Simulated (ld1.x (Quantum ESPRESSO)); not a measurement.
# Pseudopotential generation for sulfur: RRKJ, LDA (PW92)

Aim: build the potential from the settings below, then test how well it stands in for the atom: other configurations, scattering, ghost states and the plane-wave cutoff that it needs.

Method: ld1.x (Quantum ESPRESSO) 7.5, LDA (PW92), scalar-relativistic.

### 1 The design

Typed settings, in words:

```json
{
 "element": "sulfur (S, Z = 16)",
 "type": "norm-conserving RRKJ (Kleinman–Bylander form)",
 "frozen core": "[Ne]",
 "valence charge": "6",
 "reference configuration": "3s1.5 3p4.5",
 "partial waves": "3s (bound): rc 1.25 bohr; 3p (bound): rc 1.25 bohr; 3d channel at 0.1 Ry: rc 1.15 bohr",
 "local potential": "all-electron potential smoothed inside 0.85 bohr (lloc = -1)",
 "core correction": "not asked for"
}
```

An earlier all-electron run gives the scale for the radii.

All-electron outer shells of the reference configuration (LDA (PW92), scalar-relativistic, ld1.x):

```csv
shell,level (eV),outermost node (bohr),outermost maximum (bohr)
2s,-211.50,0.13,0.39
2p,-157.21,–,0.33
3s,-17.62,0.60,1.40
3p,-7.38,0.58,1.59
```

### 2 Generating the potential

Contents of S.in:

```
 &input
   title='S', zed=16., rel=1, dft='PW', iswitch=3,
   config='[Ne] 3s1.5 3p4.5 3d-2',
   nld=3, rlderiv=1.35, eminld=-3.0, emaxld=5.0, deld=0.02
 /
 &inputp
   pseudotype=2, tm=.false., lloc=-1, rcloc=0.85,
   nlcc=.false.,
   file_pseudopw='S.UPF', file_wfcaegen='ae.wfc', file_wfcncgen='nc.wfc', file_beta='beta', file_chi='chi'
 /
3
3S  1  0   1.50   0.00  1.25  1.25  0.0
3P  2  1   4.50   0.00  1.25  1.25  0.0
3D  3  2  -2.00   0.10  1.15  1.15  0.0
 &test
   configts(1)='3s1.5 3p4.5'
 /
```

Run with:

```bash
$ ld1.x < S.in > S.out
```

Output in S.out (without the banner and most projector matrices):

```text
     Program LD1 v.7.5
     --------------------------- All-electron run ----------------------------

     S
     scalar relativistic calculation

     atomic number is 16.00
     dft =PW   lsd =0 sic =0 latt =0  beta=0.20 tr2=1.0E-14
     Exchange-correlation= PW
                           (   1   4   0   0   0   0   0)
     mesh =1151 r(mesh) =  99.72449 a.u. xmin = -7.00 dx = 0.01250
     1 Ry =  13.60569312 eV, c = 137.03599908

     n l     nl                  e(Ry)          e(Ha)          e(eV)
     1 0     1S 1( 2.00)      -176.2425       -88.1213     -2397.9015
     2 0     2S 1( 2.00)       -15.5447        -7.7723      -211.4959
     2 1     2P 1( 6.00)       -11.5544        -5.7772      -157.2062
     3 0     3S 1( 1.50)        -1.2954        -0.6477       -17.6248
     3 1     3P 1( 4.50)        -0.5426        -0.2713        -7.3825

     final scf error:  5.6E-15 reached in  27 iterations

     Etot =    -795.288699 Ry,    -397.644349 Ha,  -10820.453977 eV

     Ekin =     797.646331 Ry,     398.823165 Ha,   10852.531198 eV
     Encl =   -1898.132015 Ry,    -949.066008 Ha,  -25825.401709 eV
     Eh   =     353.571298 Ry,     176.785649 Ha,    4810.582577 eV
     Exc  =     -48.374312 Ry,     -24.187156 Ha,    -658.166043 eV

     normalization and overlap integrals

     s(1S/1S) =  1.000000  <r> =   0.0972  <r2> =    0.0127  r(max) =   0.0633
     s(2S/2S) =  1.000000  <r> =   0.4810  <r2> =    0.2754  r(max) =   0.3877
     s(2P/2P) =  1.000000  <r> =   0.4434  <r2> =    0.2460  r(max) =   0.3254
     s(3S/3S) =  1.000000  <r> =   1.6864  <r2> =    3.3158  r(max) =   1.4048
     s(3P/3P) =  1.000000  <r> =   2.0530  <r2> =    5.0809  r(max) =   1.5919

     ------------------------ End of All-electron run ------------------------

     --------------------- Generating NC pseudopotential ---------------------

      Generating local potential from pseudized AE potential:
      Matching radius rcloc =   0.8500

      Local pseudo, rcloc= 0.841 Estimated cut-off energy=    33.79 Ry

      Wfc   3S  rcut= 1.255  Estimated cut-off energy=       77.18 Ry
      This function has    0 nodes for 0 < r <    1.255

      Wfc   3P  rcut= 1.255  Estimated cut-off energy=      108.28 Ry
      This function has    0 nodes for 0 < r <    1.255

      Wfc   3D  rcut= 1.136  Estimated cut-off energy=      174.38 Ry
      This function has    0 nodes for 0 < r <    1.136

     ------------------- End of pseudopotential generation -------------------

     [... the all-electron block is printed once more ...]


     Computing logarithmic derivative in   1.34471
     Computing logarithmic derivative in   1.34471
     Computing the partial wave expansion
     R is outside the sphere for l=    0 j= 0.00
     R is outside the sphere for l=    1 j= 0.00
     R is outside the sphere for l=    2 j= 0.00

     ---------------------- Testing the pseudopotential ----------------------

     S
     scalar relativistic calculation

     atomic number is 16.00   valence charge is  6.00
     dft =PW   lsd =0 sic =0 latt =0  beta=0.20 tr2=1.0E-14
     mesh =1151 r(mesh) =  99.72449 xmin = -7.00 dx = 0.01250

     n l     nl             e AE (Ry)        e PS (Ry)    De AE-PS (Ry)
     1 0     3S   1( 1.50)       -1.29540       -1.29541        0.00001
     2 1     3P   1( 4.50)       -0.54261       -0.54261       -0.00000

     eps = 9.3E-20  iter =  6

     Etot =    -795.288699 Ry,    -397.644349 Ha,  -10820.453977 eV
     Etotps =   -19.782017 Ry,      -9.891008 Ha,    -269.148049 eV

     Ekin =       7.706288 Ry,       3.853144 Ha,     104.849395 eV
     Encl =     -44.427214 Ry,     -22.213607 Ha,    -604.463040 eV
     Ehrt =      16.633306 Ry,       8.316653 Ha,     226.307659 eV
     Ecxc =      -4.038105 Ry,      -2.019052 Ha,     -54.941212 eV
     Epseu=       4.343707 Ry,       2.171854 Ha,      59.099148 eV

     ---------------------- End of pseudopotential test ----------------------
```

Run time: 2 s. Hardware: 1 thread of Neoverse-V2, shared host. This counts the later configuration tests of the new file too.

All-electron and pseudo partial waves u(r) = r·R(r), from the program's wave files:

```tsv
r (bohr)	3s AE	3s PS	3p AE	3p PS
0.062	0.2126	0.0080	-0.0851	0.0036
0.125	0.0160	0.0183	-0.2144	0.0145
0.188	-0.2116	0.0326	-0.3036	0.0321
0.250	-0.3580	0.0522	-0.3373	0.0554
0.312	-0.4134	0.0785	-0.3241	0.0835
0.375	-0.3926	0.1126	-0.2753	0.1163
0.438	-0.3169	0.1543	-0.2026	0.1522
0.500	-0.2090	0.2023	-0.1173	0.1901
0.562	-0.0837	0.2564	-0.0256	0.2298
0.625	0.0495	0.3163	0.0689	0.2717
0.688	0.1802	0.3794	0.1608	0.3148
0.750	0.3009	0.4431	0.2463	0.3581
0.812	0.4106	0.5065	0.3254	0.4021
0.875	0.5089	0.5689	0.3982	0.4469
0.938	0.5933	0.6275	0.4630	0.4912
1.000	0.6628	0.6803	0.5190	0.5335
1.062	0.7194	0.7268	0.5673	0.5735
1.125	0.7646	0.7668	0.6090	0.6108
1.188	0.7983	0.7986	0.6435	0.6438
1.250	0.8214	0.8214	0.6711	0.6711
1.312	0.8356	0.8356	0.6927	0.6927
1.375	0.8421	0.8421	0.7092	0.7092
1.438	0.8417	0.8417	0.7208	0.7208
1.500	0.8355	0.8355	0.7278	0.7278
1.562	0.8245	0.8245	0.7310	0.7310
1.625	0.8092	0.8092	0.7308	0.7308
```

(Part 1 of 2 ends here.)
